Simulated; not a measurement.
A first try at a single point from an input written key by key of H9NSi2Sn, SMILES [SiH3][NH][SnH2][SiH3], using the program, Python API.

Script `deck_h9nsi2sn.py`:
```python
"""Run H9NSi2Sn from an input written out key by key."""

import dft as az

DECK = """
crystal:
  periodic: [false, false, false]
  atoms:
    - { symbol: Si, position_ang: [-3.2034, 0.9804, 2.0448] }
    - { symbol: "N", position_ang: [-0.1582, 2.285, 2.2436] }
    - { symbol: Sn, position_ang: [2.2009, -0.5505, 1.0992] }
    - { symbol: Si, position_ang: [1.8512, -1.3481, -3.5296] }
    - { symbol: H, position_ang: [-5.0999, 3.0135, 2.7631] }
    - { symbol: H, position_ang: [-3.8291, 0.3464, -0.6024] }
    - { symbol: H, position_ang: [-3.508, -1.1344, 3.7023] }
    - { symbol: H, position_ang: [0.0712, 3.759, 0.8874] }
    - { symbol: H, position_ang: [1.5938, -3.2788, 2.9028] }
    - { symbol: H, position_ang: [5.39, 0.3717, 1.7506] }
    - { symbol: H, position_ang: [2.169, 0.9792, -4.8917] }
    - { symbol: H, position_ang: [-0.8506, -2.2119, -3.9737] }
    - { symbol: H, position_ang: [3.412, -3.2773, -4.3686] }
basis:
  gaussian: { orbitals: def2-SVP }
correlation:
  method: mp2
"""

session = az.Session.from_yaml(DECK)
summary = session.plan(threads=1).execute().report

print(f"E = {summary['free_energy_ev']:.6f} eV = {summary['free_energy_ev'] / 27.211386246:.7f} Ha")
print("converged:", summary["converged"], " doubts:", summary["published_state_doubts"] or "none")
symbols = ["Si", "N", "Sn", "Si", "H", "H", "H", "H", "H", "H", "H", "H", "H"]
print("correlation energy", round(summary["free_energy_ev"] - summary["reference_energy_ev"], 5), "eV")
cluster = summary["correlation"].get("coupled_cluster")
if cluster:
    print("cycles", cluster["cycles"], " T1 diagnostic", round(cluster["t1_diagnostic"], 4), " largest double", round(cluster["largest_double"], 4))
state = summary["mean_field"]["state"]
print(f"mean field: {state['energy']['hartree']:.7f} Ha, <S^2> = {abs(state['spin_squared']):.4f}, stability: {state.get('stability', {}).get('kind')}")
```

Running `python deck_h9nsi2sn.py` prints:
```text
E = -23120.147118 eV = -849.6497352 Ha
converged: True  doubts: none
correlation energy -17.66572 eV
mean field: -849.0005318 Ha, <S^2> = 0.0000, stability: minimum
```

No error stopped it. What is wrong with the input all the same?

The fault: lengths in bohr are read as angstrom. The correction:

`deck_h9nsi2sn.py`:
```python
"""Run H9NSi2Sn from an input written out key by key."""

import dft as az

DECK = """
crystal:
  periodic: [false, false, false]
  atoms:
    - { symbol: Si, position_ang: [-1.6952, 0.5188, 1.0821] }
    - { symbol: "N", position_ang: [-0.0837, 1.2092, 1.1873] }
    - { symbol: Sn, position_ang: [1.1647, -0.2913, 0.5817] }
    - { symbol: Si, position_ang: [0.9796, -0.7134, -1.8678] }
    - { symbol: H, position_ang: [-2.6988, 1.5947, 1.4622] }
    - { symbol: H, position_ang: [-2.0263, 0.1833, -0.3188] }
    - { symbol: H, position_ang: [-1.8564, -0.6003, 1.9592] }
    - { symbol: H, position_ang: [0.0377, 1.9892, 0.4696] }
    - { symbol: H, position_ang: [0.8434, -1.7351, 1.5361] }
    - { symbol: H, position_ang: [2.8523, 0.1967, 0.9264] }
    - { symbol: H, position_ang: [1.1478, 0.5182, -2.5886] }
    - { symbol: H, position_ang: [-0.4501, -1.1705, -2.1028] }
    - { symbol: H, position_ang: [1.8056, -1.7343, -2.3118] }
basis:
  gaussian: { orbitals: def2-SVP }
correlation:
  method: mp2
"""

session = az.Session.from_yaml(DECK)
summary = session.plan(threads=1).execute().report

print(f"E = {summary['free_energy_ev']:.6f} eV = {summary['free_energy_ev'] / 27.211386246:.7f} Ha")
print("converged:", summary["converged"], " doubts:", summary["published_state_doubts"] or "none")
symbols = ["Si", "N", "Sn", "Si", "H", "H", "H", "H", "H", "H", "H", "H", "H"]
print("correlation energy", round(summary["free_energy_ev"] - summary["reference_energy_ev"], 5), "eV")
cluster = summary["correlation"].get("coupled_cluster")
if cluster:
    print("cycles", cluster["cycles"], " T1 diagnostic", round(cluster["t1_diagnostic"], 4), " largest double", round(cluster["largest_double"], 4))
state = summary["mean_field"]["state"]
print(f"mean field: {state['energy']['hartree']:.7f} Ha, <S^2> = {abs(state['spin_squared']):.4f}, stability: {state.get('stability', {}).get('kind')}")
```

With that change:

Output of `python deck_h9nsi2sn.py`:
```text
E = -23160.786997 eV = -851.1432232 Ha
converged: True  doubts: none
correlation energy -13.64497 eV
mean field: -850.6417799 Ha, <S^2> = 0.0000, stability: minimum
```

Caveats:
- Total energies depend on the basis set; only differences at equal settings carry meaning.
- The geometry is a force-field or estimated start, not a minimum of this method, and the basis set is short of its limit.
- def2 sets replace the cores of elements past krypton by effective core potentials.
- Wall time of the script: 3.5 s on 1 thread of Arm Neoverse V1, on a shared host, peak memory 0.31 GiB.
